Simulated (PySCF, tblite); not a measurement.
# GePH3: diradical character, part 2 of 4

tblite 0.8.0 and PySCF 2.14.0. Atoms count from 0. Earlier steps stand in the parts before.

## 8. Diradical character: BHandHLYP/def2-TZVP, geometry of multiplicity 3

The job: settings as JSON, then the geometry in Å.

```
{"job": {"kind": "bs", "xc": "BHandHLYP", "basis": "def2-TZVP", "rks": true, "grid": 1}, "charge": 0, "high_spin_multiplicity": 3}
P      2.172322    -0.087506    -0.036343
Ge    -0.141214     0.007229    -0.004977
H     -0.616256     1.461951    -0.193371
H     -0.674998    -0.519334     1.342263
H     -0.722611    -0.856736    -1.142043
```

With the program's defaults for keys left out, this is: BHandHLYP/def2-TZVP high-spin, broken-symmetry and restricted single points, gas phase.

Log:

```text
high-spin state, multiplicity 3
final grid: 21248 points
cycle   1  E = -2420.0803977519  dE = -1.097e-02  |g| = 7.330e-02  |ddm| = 1.637e-01
cycle   2  E = -2420.0808775204  dE = -4.798e-04  |g| = 5.897e-02  |ddm| = 5.961e-02
cycle   3  E = -2420.0813157744  dE = -4.383e-04  |g| = 6.335e-03  |ddm| = 2.184e-02
cycle   4  E = -2420.0813348648  dE = -1.909e-05  |g| = 2.060e-03  |ddm| = 7.762e-03
cycle   5  E = -2420.0813387510  dE = -3.886e-06  |g| = 4.865e-04  |ddm| = 2.745e-03
cycle   6  E = -2420.0813392703  dE = -5.193e-07  |g| = 1.655e-04  |ddm| = 1.288e-03
cycle   7  E = -2420.0813393366  dE = -6.625e-08  |g| = 6.564e-05  |ddm| = 4.946e-04
cycle   8  E = -2420.0813393467  dE = -1.011e-08  |g| = 2.395e-05  |ddm| = 2.102e-04
cycle   9  E = -2420.0813393480  dE = -1.293e-09  |g| = 5.186e-06  |ddm| = 8.957e-05
converged SCF energy = -2420.0813393480

broken-symmetry state, M_S = 0, start: spins of the second site flipped
final grid: 21248 points
cycle   1  E = -2420.0709250830  dE = -5.730e-03  |g| = 2.006e-02  |ddm| = 7.871e-02
cycle   2  E = -2420.0713798044  dE = -4.547e-04  |g| = 6.602e-03  |ddm| = 2.289e-02
cycle   3  E = -2420.0714261179  dE = -4.631e-05  |g| = 3.487e-03  |ddm| = 1.147e-02
cycle   4  E = -2420.0714322974  dE = -6.180e-06  |g| = 8.346e-04  |ddm| = 3.661e-03
cycle   5  E = -2420.0714326113  dE = -3.138e-07  |g| = 3.194e-04  |ddm| = 6.945e-04
cycle   6  E = -2420.0714327608  dE = -1.496e-07  |g| = 8.052e-05  |ddm| = 6.971e-04
cycle   7  E = -2420.0714327797  dE = -1.884e-08  |g| = 3.074e-05  |ddm| = 2.696e-04
cycle   8  E = -2420.0714327827  dE = -3.032e-09  |g| = 1.208e-05  |ddm| = 1.110e-04
converged SCF energy = -2420.0714327827

<S^2> high spin = 2.0090, broken symmetry = 1.0153
E(HS) - E(BS) = -2174.24 cm-1
J_noodleman = 2174.24 cm-1
J_unprojected = 1087.12 cm-1
J_yamaguchi = 2187.96 cm-1

restricted closed-shell singlet
final grid: 21248 points
cycle   1  E = -2420.0303454746  dE = -3.387e-03  |g| = 1.670e-02  |ddm| = 1.503e-01
cycle   2  E = -2420.0304666855  dE = -1.212e-04  |g| = 1.044e-02  |ddm| = 4.205e-02
cycle   3  E = -2420.0304987961  dE = -3.211e-05  |g| = 2.462e-03  |ddm| = 1.394e-02
cycle   4  E = -2420.0305010916  dE = -2.296e-06  |g| = 1.470e-03  |ddm| = 3.788e-03
cycle   5  E = -2420.0305014379  dE = -3.463e-07  |g| = 1.397e-04  |ddm| = 1.322e-03
cycle   6  E = -2420.0305014520  dE = -1.409e-08  |g| = 2.912e-05  |ddm| = 3.546e-04
cycle   7  E = -2420.0305014527  dE = -7.012e-10  |g| = 1.127e-05  |ddm| = 8.563e-05
converged SCF energy = -2420.0305014527
```

Wall time 4.7 s (1 thread of Arm Neoverse V1, shared host); peak memory 0.34 GiB.

Key values:

```
                                                                           quantity          value
                                                                      J (Yamaguchi)      2188 cm⁻¹
                                                      low less high spin, projected  12.6 kcal/mol
closed shell less high spin (no spin gap: the broken-symmetry state lies far lower)  31.9 kcal/mol
```

## 9. Diradical character: TPSSh/def2-TZVP, geometry of multiplicity 3

The job: settings as JSON, then the geometry in Å.

```
{"job": {"kind": "bs", "xc": "TPSSh", "basis": "def2-TZVP", "rks": true, "grid": 2}, "charge": 0, "high_spin_multiplicity": 3}
P      2.172322    -0.087506    -0.036343
Ge    -0.141214     0.007229    -0.004977
H     -0.616256     1.461951    -0.193371
H     -0.674998    -0.519334     1.342263
H     -0.722611    -0.856736    -1.142043
```

With the program's defaults for keys left out, this is: TPSSh/def2-TZVP high-spin, broken-symmetry and restricted single points, gas phase.

Log:

```text
high-spin state, multiplicity 3
final grid: 41080 points
cycle   1  E = -2420.0862415105  dE = -1.991e-02  |g| = 1.816e-01  |ddm| = 2.553e-01
cycle   2  E = -2420.0851649182  dE =  1.077e-03  |g| = 2.044e-01  |ddm| = 1.357e-01
cycle   3  E = -2420.0903214553  dE = -5.157e-03  |g| = 1.335e-02  |ddm| = 7.082e-02
cycle   4  E = -2420.0903982344  dE = -7.678e-05  |g| = 2.831e-03  |ddm| = 1.579e-02
cycle   5  E = -2420.0904047010  dE = -6.467e-06  |g| = 7.116e-04  |ddm| = 4.044e-03
cycle   6  E = -2420.0904051966  dE = -4.956e-07  |g| = 2.476e-04  |ddm| = 1.448e-03
cycle   7  E = -2420.0904052464  dE = -4.980e-08  |g| = 8.944e-05  |ddm| = 4.147e-04
cycle   8  E = -2420.0904052558  dE = -9.376e-09  |g| = 2.409e-05  |ddm| = 1.964e-04
converged SCF energy = -2420.0904052558

broken-symmetry state, M_S = 0, start: spins of the second site flipped
final grid: 41080 points
cycle   1  E = -2420.0786873388  dE = -5.737e-03  |g| = 1.510e-02  |ddm| = 8.756e-02
cycle   2  E = -2420.0789285031  dE = -2.412e-04  |g| = 5.938e-03  |ddm| = 2.115e-02
cycle   3  E = -2420.0789372641  dE = -8.761e-06  |g| = 5.785e-03  |ddm| = 1.391e-02
cycle   4  E = -2420.0789586379  dE = -2.137e-05  |g| = 1.587e-03  |ddm| = 7.079e-03
cycle   5  E = -2420.0789590922  dE = -4.543e-07  |g| = 1.907e-04  |ddm| = 7.503e-04
cycle   6  E = -2420.0789591256  dE = -3.339e-08  |g| = 7.446e-05  |ddm| = 3.523e-04
cycle   7  E = -2420.0789591322  dE = -6.572e-09  |g| = 1.777e-05  |ddm| = 1.354e-04
converged SCF energy = -2420.0789591322

<S^2> high spin = 2.0093, broken symmetry = 1.0147
E(HS) - E(BS) = -2512.13 cm-1
J_noodleman = 2512.13 cm-1
J_unprojected = 1256.07 cm-1
J_yamaguchi = 2525.81 cm-1

restricted closed-shell singlet
final grid: 41080 points
cycle   1  E = -2420.0366573522  dE = -4.365e-03  |g| = 2.143e-02  |ddm| = 1.912e-01
cycle   2  E = -2420.0366446758  dE =  1.268e-05  |g| = 2.232e-02  |ddm| = 5.687e-02
cycle   3  E = -2420.0368135940  dE = -1.689e-04  |g| = 5.345e-03  |ddm| = 3.269e-02
cycle   4  E = -2420.0368202298  dE = -6.636e-06  |g| = 1.888e-03  |ddm| = 4.721e-03
cycle   5  E = -2420.0368204755  dE = -2.458e-07  |g| = 2.936e-04  |ddm| = 1.009e-03
cycle   6  E = -2420.0368205108  dE = -3.521e-08  |g| = 4.976e-05  |ddm| = 4.243e-04
cycle   7  E = -2420.0368205124  dE = -1.690e-09  |g| = 2.110e-05  |ddm| = 1.695e-04
converged SCF energy = -2420.0368205124
```

Run time: 11 s. Hardware: 1 thread of Arm Neoverse V1, shared host; peak memory 0.39 GiB.

In short:

```
                                                                           quantity          value
                                                                      J (Yamaguchi)      2526 cm⁻¹
                                                      low less high spin, projected  14.5 kcal/mol
closed shell less high spin (no spin gap: the broken-symmetry state lies far lower)  33.6 kcal/mol
```

## 10. Diradical character: TPSSh/def2-TZVP, X2C, grid 1, other SCF options, geometry of multiplicity 3

The job: settings as JSON, then the geometry in Å.

```
{"job": {"kind": "bs", "xc": "TPSSh", "basis": "def2-TZVP", "rks": true, "grid": 1, "scf": {"guess": "1e", "max_cycle": 95}, "x2c": true}, "charge": 0, "high_spin_multiplicity": 3}
P      2.172322    -0.087506    -0.036343
Ge    -0.141214     0.007229    -0.004977
H     -0.616256     1.461951    -0.193371
H     -0.674998    -0.519334     1.342263
H     -0.722611    -0.856736    -1.142043
```

Method: TPSSh/def2-TZVP high-spin, broken-symmetry and restricted single points, scalar X2C, gas phase.

Log:

```text
high-spin state, multiplicity 3
final grid: 21248 points
cycle   1  E = -2137.4343692798  dE =  2.116e+02  |g| = 1.085e+01  |ddm| = 8.063e+01
cycle   2  E = -2213.8125935884  dE = -7.638e+01  |g| = 9.333e+00  |ddm| = 8.234e+01
cycle   3  E = -2419.8791221545  dE = -2.061e+02  |g| = 9.901e+00  |ddm| = 3.335e+01
cycle   4  E = -2429.8960064915  dE = -1.002e+01  |g| = 5.026e+00  |ddm| = 6.700e+00
cycle   5  E = -2433.4164126495  dE = -3.520e+00  |g| = 3.658e+00  |ddm| = 4.310e+00
cycle   6  E = -2431.6826524274  dE =  1.734e+00  |g| = 1.990e+00  |ddm| = 1.143e+01
cycle   7  E = -2433.4325688912  dE = -1.750e+00  |g| = 2.341e+00  |ddm| = 1.114e+01
cycle   8  E = -2436.2249221364  dE = -2.792e+00  |g| = 1.266e+00  |ddm| = 1.168e+00
cycle   9  E = -2437.8954888252  dE = -1.671e+00  |g| = 4.944e-01  |ddm| = 1.374e+00
cycle  10  E = -2437.9772790370  dE = -8.179e-02  |g| = 1.196e-01  |ddm| = 5.101e-01
cycle  11  E = -2437.9855093700  dE = -8.230e-03  |g| = 1.612e-02  |ddm| = 1.397e-01
cycle  12  E = -2437.9858527090  dE = -3.433e-04  |g| = 5.851e-03  |ddm| = 3.164e-02
cycle  13  E = -2437.9859010858  dE = -4.838e-05  |g| = 2.172e-03  |ddm| = 1.309e-02
cycle  14  E = -2437.9859060173  dE = -4.931e-06  |g| = 1.181e-03  |ddm| = 4.763e-03
cycle  15  E = -2437.9859073219  dE = -1.305e-06  |g| = 2.974e-04  |ddm| = 1.912e-03
cycle  16  E = -2437.9859073993  dE = -7.735e-08  |g| = 7.895e-05  |ddm| = 4.607e-04
cycle  17  E = -2437.9859074037  dE = -4.457e-09  |g| = 3.167e-05  |ddm| = 1.289e-04
converged SCF energy = -2437.9859074037

broken-symmetry state, M_S = 0, start: spins of the second site flipped
final grid: 21248 points
cycle   1  E = -2437.9742043613  dE = -5.734e-03  |g| = 1.509e-02  |ddm| = 8.754e-02
cycle   2  E = -2437.9744442674  dE = -2.399e-04  |g| = 5.935e-03  |ddm| = 2.114e-02
cycle   3  E = -2437.9744523016  dE = -8.034e-06  |g| = 5.872e-03  |ddm| = 1.405e-02
cycle   4  E = -2437.9744743573  dE = -2.206e-05  |g| = 1.645e-03  |ddm| = 7.192e-03
cycle   5  E = -2437.9744748483  dE = -4.910e-07  |g| = 2.002e-04  |ddm| = 7.789e-04
cycle   6  E = -2437.9744748858  dE = -3.755e-08  |g| = 7.773e-05  |ddm| = 3.692e-04
cycle   7  E = -2437.9744748932  dE = -7.366e-09  |g| = 1.912e-05  |ddm| = 1.446e-04
converged SCF energy = -2437.9744748932

<S^2> high spin = 2.0092, broken symmetry = 1.0146
E(HS) - E(BS) = -2509.15 cm-1
J_noodleman = 2509.15 cm-1
J_unprojected = 1254.57 cm-1
J_yamaguchi = 2522.81 cm-1

restricted closed-shell singlet
final grid: 21248 points
cycle   1  E = -2137.3462755789  dE =  2.116e+02  |g| = 1.534e+01  |ddm| = 1.140e+02
cycle   2  E = -2212.2973790458  dE = -7.495e+01  |g| = 1.302e+01  |ddm| = 1.181e+02
cycle   3  E = -2418.7428930220  dE = -2.064e+02  |g| = 1.420e+01  |ddm| = 5.256e+01
cycle   4  E = -2432.2403207080  dE = -1.350e+01  |g| = 6.721e+00  |ddm| = 8.266e+00
cycle   5  E = -2433.9426315326  dE = -1.702e+00  |g| = 4.634e+00  |ddm| = 5.004e+00
cycle   6  E = -2431.1957540313  dE =  2.747e+00  |g| = 3.012e+00  |ddm| = 1.462e+01
cycle   7  E = -2434.4922072026  dE = -3.296e+00  |g| = 2.705e+00  |ddm| = 1.428e+01
cycle   8  E = -2437.1013178127  dE = -2.609e+00  |g| = 1.371e+00  |ddm| = 1.860e+00
cycle   9  E = -2437.8825905633  dE = -7.813e-01  |g| = 5.234e-01  |ddm| = 1.565e+00
cycle  10  E = -2437.9165966646  dE = -3.401e-02  |g| = 2.272e-01  |ddm| = 8.399e-01
cycle  11  E = -2437.9315928606  dE = -1.500e-02  |g| = 4.063e-02  |ddm| = 3.222e-01
cycle  12  E = -2437.9321275017  dE = -5.346e-04  |g| = 2.053e-02  |ddm| = 6.077e-02
cycle  13  E = -2437.9322676597  dE = -1.402e-04  |g| = 4.913e-03  |ddm| = 2.337e-02
cycle  14  E = -2437.9322762185  dE = -8.559e-06  |g| = 1.615e-03  |ddm| = 6.498e-03
cycle  15  E = -2437.9322770252  dE = -8.067e-07  |g| = 2.037e-04  |ddm| = 1.948e-03
cycle  16  E = -2437.9322770562  dE = -3.106e-08  |g| = 1.092e-04  |ddm| = 7.668e-04
cycle  17  E = -2437.9322770854  dE = -2.913e-08  |g| = 1.334e-04  |ddm| = 1.170e-03
cycle  18  E = -2437.9322771041  dE = -1.870e-08  |g| = 1.319e-04  |ddm| = 6.881e-04
cycle  19  E = -2437.9322770920  dE =  1.206e-08  |g| = 1.310e-04  |ddm| = 4.532e-04
cycle  20  E = -2437.9322769245  dE =  1.676e-07  |g| = 1.330e-04  |ddm| = 6.188e-03
cycle  21  E = -2437.9322769841  dE = -5.965e-08  |g| = 1.305e-04  |ddm| = 2.192e-03
cycle  22  E = -2437.9322768624  dE =  1.217e-07  |g| = 1.308e-04  |ddm| = 4.486e-03
cycle  23  E = -2437.9322767390  dE =  1.234e-07  |g| = 1.320e-04  |ddm| = 4.528e-03
cycle  24  E = -2437.9322768063  dE = -6.727e-08  |g| = 1.307e-04  |ddm| = 2.463e-03
cycle  25  E = -2437.9322780240  dE = -1.218e-06  |g| = 1.887e-04  |ddm| = 4.595e-02
cycle  26  E = -2437.9322761578  dE =  1.866e-06  |g| = 4.446e-03  |ddm| = 1.906e-01
cycle  27  E = -2437.9322781554  dE = -1.998e-06  |g| = 3.415e-03  |ddm| = 2.718e-02
cycle  28  E = -2437.9322779551  dE =  2.002e-07  |g| = 2.114e-04  |ddm| = 1.661e-01
cycle  29  E = -2437.9322779009  dE =  5.426e-08  |g| = 2.055e-04  |ddm| = 2.112e-03
cycle  30  E = -2437.9322776892  dE =  2.117e-07  |g| = 1.847e-04  |ddm| = 8.174e-03
cycle  31  E = -2437.9322774895  dE =  1.996e-07  |g| = 1.579e-04  |ddm| = 7.653e-03
cycle  32  E = -2437.9322763235  dE =  1.166e-06  |g| = 1.595e-04  |ddm| = 4.300e-02
cycle  33  E = -2437.9322762559  dE =  6.755e-08  |g| = 1.634e-04  |ddm| = 2.426e-03
cycle  34  E = -2437.9322751462  dE =  1.110e-06  |g| = 1.663e-04  |ddm| = 3.956e-02
cycle  35  E = -2437.9322736580  dE =  1.488e-06  |g| = 5.927e-04  |ddm| = 4.840e-02
cycle  36  E = -2437.9322791941  dE = -5.536e-06  |g| = 2.038e-03  |ddm| = 2.537e-01
cycle  37  E = -2437.9322782997  dE =  8.943e-07  |g| = 3.829e-04  |ddm| = 8.898e-02
cycle  38  E = -2437.9322792112  dE = -9.115e-07  |g| = 1.525e-03  |ddm| = 6.486e-02
cycle  39  E = -2437.9322792017  dE =  9.501e-09  |g| = 1.471e-03  |ddm| = 2.546e-03
cycle  40  E = -2437.9322791897  dE =  1.201e-08  |g| = 1.411e-03  |ddm| = 2.799e-03
cycle  41  E = -2437.9322792352  dE = -4.555e-08  |g| = 1.691e-03  |ddm| = 1.355e-02
cycle  42  E = -2437.9322792240  dE =  1.125e-08  |g| = 1.223e-03  |ddm| = 1.859e-02
cycle  43  E = -2437.9322794252  dE = -2.012e-07  |g| = 1.641e-03  |ddm| = 2.484e-02
cycle  44  E = -2437.9322796311  dE = -2.059e-07  |g| = 4.570e-04  |ddm| = 2.424e-02
cycle  45  E = -2437.9322813497  dE = -1.719e-06  |g| = 1.719e-03  |ddm| = 1.280e-01
cycle  46  E = -2437.9322805618  dE =  7.879e-07  |g| = 1.485e-04  |ddm| = 8.910e-02
cycle  47  E = -2437.9322814545  dE = -8.927e-07  |g| = 4.268e-04  |ddm| = 4.681e-02
cycle  48  E = -2437.9322816629  dE = -2.084e-07  |g| = 5.919e-04  |ddm| = 1.416e-02
cycle  49  E = -2437.9322816587  dE =  4.212e-09  |g| = 4.978e-04  |ddm| = 1.983e-03
cycle  50  E = -2437.9322820086  dE = -3.500e-07  |g| = 7.260e-04  |ddm| = 2.526e-02
cycle  51  E = -2437.9322808411  dE =  1.168e-06  |g| = 4.229e-04  |ddm| = 6.866e-02
cycle  52  E = -2437.9322825426  dE = -1.702e-06  |g| = 2.114e-04  |ddm| = 9.335e-02
cycle  53  E = -2437.9322830398  dE = -4.971e-07  |g| = 6.055e-04  |ddm| = 4.451e-02
cycle  54  E = -2437.9322829174  dE =  1.224e-07  |g| = 3.931e-04  |ddm| = 1.509e-02
cycle  55  E = -2437.9322831266  dE = -2.092e-07  |g| = 5.053e-04  |ddm| = 1.960e-02
cycle  56  E = -2437.9322832980  dE = -1.714e-07  |g| = 4.567e-04  |ddm| = 1.414e-02
cycle  57  E = -2437.9322835113  dE = -2.134e-07  |g| = 7.515e-04  |ddm| = 3.381e-02
cycle  58  E = -2437.9322832765  dE =  2.348e-07  |g| = 2.669e-04  |ddm| = 3.966e-02
cycle  59  E = -2437.9322821303  dE =  1.146e-06  |g| = 2.612e-03  |ddm| = 1.424e-01
cycle  60  E = -2437.9322837907  dE = -1.660e-06  |g| = 3.800e-04  |ddm| = 8.335e-02
cycle  61  E = -2437.9322839028  dE = -1.120e-07  |g| = 2.948e-04  |ddm| = 1.426e-02
cycle  62  E = -2437.9322839583  dE = -5.553e-08  |g| = 2.646e-04  |ddm| = 8.549e-03
cycle  63  E = -2437.9322840825  dE = -1.242e-07  |g| = 1.563e-04  |ddm| = 2.245e-02
cycle  64  E = -2437.9322841581  dE = -7.566e-08  |g| = 1.021e-04  |ddm| = 1.984e-02
cycle  65  E = -2437.9322842130  dE = -5.486e-08  |g| = 2.121e-04  |ddm| = 3.126e-02
cycle  66  E = -2437.9322841894  dE =  2.361e-08  |g| = 1.727e-04  |ddm| = 1.683e-02
cycle  67  E = -2437.9322841942  dE = -4.851e-09  |g| = 1.499e-04  |ddm| = 1.228e-03
cycle  68  E = -2437.9322842287  dE = -3.443e-08  |g| = 1.821e-04  |ddm| = 3.067e-02
cycle  69  E = -2437.9322841780  dE =  5.065e-08  |g| = 2.044e-04  |ddm| = 3.534e-02
cycle  70  E = -2437.9322842100  dE = -3.199e-08  |g| = 2.418e-04  |ddm| = 2.120e-02
cycle  71  E = -2437.9322842375  dE = -2.756e-08  |g| = 2.173e-05  |ddm| = 1.181e-02
cycle  72  E = -2437.9322842390  dE = -1.403e-09  |g| = 2.038e-05  |ddm| = 3.151e-03
converged SCF energy = -2437.9322842390
```

Run time: 17 s. Hardware: 1 thread of Arm Neoverse V1, shared host; peak memory 0.39 GiB.

From this job:

```
                                                                           quantity          value
                                                                      J (Yamaguchi)      2523 cm⁻¹
                                                      low less high spin, projected  14.5 kcal/mol
closed shell less high spin (no spin gap: the broken-symmetry state lies far lower)  33.6 kcal/mol
```

## 11. Diradical character: CASSCF and SC-NEVPT2/def2-TZVP (6,6), geometry of multiplicity 3

The job: settings as JSON, then the geometry in Å.

```
{"job": {"kind": "cas", "basis": "def2-TZVP", "active": "frontier", "conv": 0.003, "fc": false, "max": 6, "thr": 0.005}, "charge": 0, "high_spin_multiplicity": 3}
P      2.172322    -0.087506    -0.036343
Ge    -0.141214     0.007229    -0.004977
H     -0.616256     1.461951    -0.193371
H     -0.674998    -0.519334     1.342263
H     -0.722611    -0.856736    -1.142043
```

Level: CASSCF and SC-NEVPT2/def2-TZVP spin states, gas phase.

Log:

```text
start orbitals: natural orbitals of the high-spin HF determinant (converged)
active space: 6 electrons in 6 orbitals, 22 closed; orbitals optimised for multiplicities 3 1
macro   0  E = -2417.8042015951  dE =  0.000e+00  |g| = 8.563e-02
macro   1  E = -2417.8065695700  dE = -2.368e-03  |g| = 2.426e-02
macro   2  E = -2417.8104736934  dE = -3.904e-03  |g| = 9.293e-02
macro   3  E = -2417.8119957200  dE = -1.522e-03  |g| = 1.278e-01
macro   4  E = -2417.8162339710  dE = -4.238e-03  |g| = 3.206e-02
macro   5  E = -2417.8192799066  dE = -3.046e-03  |g| = 4.728e-02
macro   6  E = -2417.8230649963  dE = -3.785e-03  |g| = 1.117e-01
macro   7  E = -2417.8259652889  dE = -2.900e-03  |g| = 5.293e-02
macro   8  E = -2417.8278522686  dE = -1.887e-03  |g| = 4.987e-02
macro   9  E = -2417.8283033209  dE = -4.511e-04  |g| = 3.234e-02
macro  10  E = -2417.8285035355  dE = -2.002e-04  |g| = 2.162e-02
macro  11  E = -2417.8285043400  dE = -8.045e-07  |g| = 2.068e-02
macro  12  E = -2417.8286869326  dE = -1.826e-04  |g| = 6.834e-03
macro  13  E = -2417.8286727385  step rejected
macro  14  E = -2417.8287118941  dE = -2.496e-05  |g| = 4.639e-03
macro  15  E = -2417.8287153906  dE = -3.496e-06  |g| = 3.756e-03
macro  16  E = -2417.8287213248  dE = -5.934e-06  |g| = 3.239e-03
macro  17  E = -2417.8287250036  dE = -3.679e-06  |g| = 1.683e-03
CASSCF converged, mean energy = -2417.8287250036
2S+1 = 3  root 0  E(CAS) = -2417.85032925  E(NEVPT2) = -2418.43294406  occupations 1.980 1.974 1.000 1.000 0.028 0.019
2S+1 = 3  root 1  E(CAS) = -2417.67603498  E(NEVPT2) = -2418.30872175  occupations 1.987 1.973 1.006 1.000 0.025 0.009
2S+1 = 1  root 0  E(CAS) = -2417.80712076  E(NEVPT2) = -2418.39971469  occupations 1.982 1.976 1.000 1.000 0.025 0.017
2S+1 = 1  root 1  E(CAS) = -2417.80124132  E(NEVPT2) = -2418.39778261  occupations 1.982 1.976 1.006 0.995 0.025 0.017
2S+1 = 1  root 2  E(CAS) = -2417.76212105  E(NEVPT2) = -2418.35543059  occupations 1.980 1.971 1.010 0.998 0.026 0.017
D(spin-spin) = 0.3206 cm-1, E/D = 0.000
D(spin-orbit) = 3.0262 cm-1, D(total) = 3.3467 cm-1, E/D = 0.029
```

Wall time 5.6 s (1 thread of Arm Neoverse V1, shared host); peak memory 0.39 GiB.

Key values:

```
                   quantity          value
                 J (CASSCF)      4742 cm⁻¹
                 J (NEVPT2)      3646 cm⁻¹
low less high spin (NEVPT2)  20.9 kcal/mol
         diradical index y0           1.00
               zero-field D     3.347 cm⁻¹
```

(Part 2 of 4 ends here.)
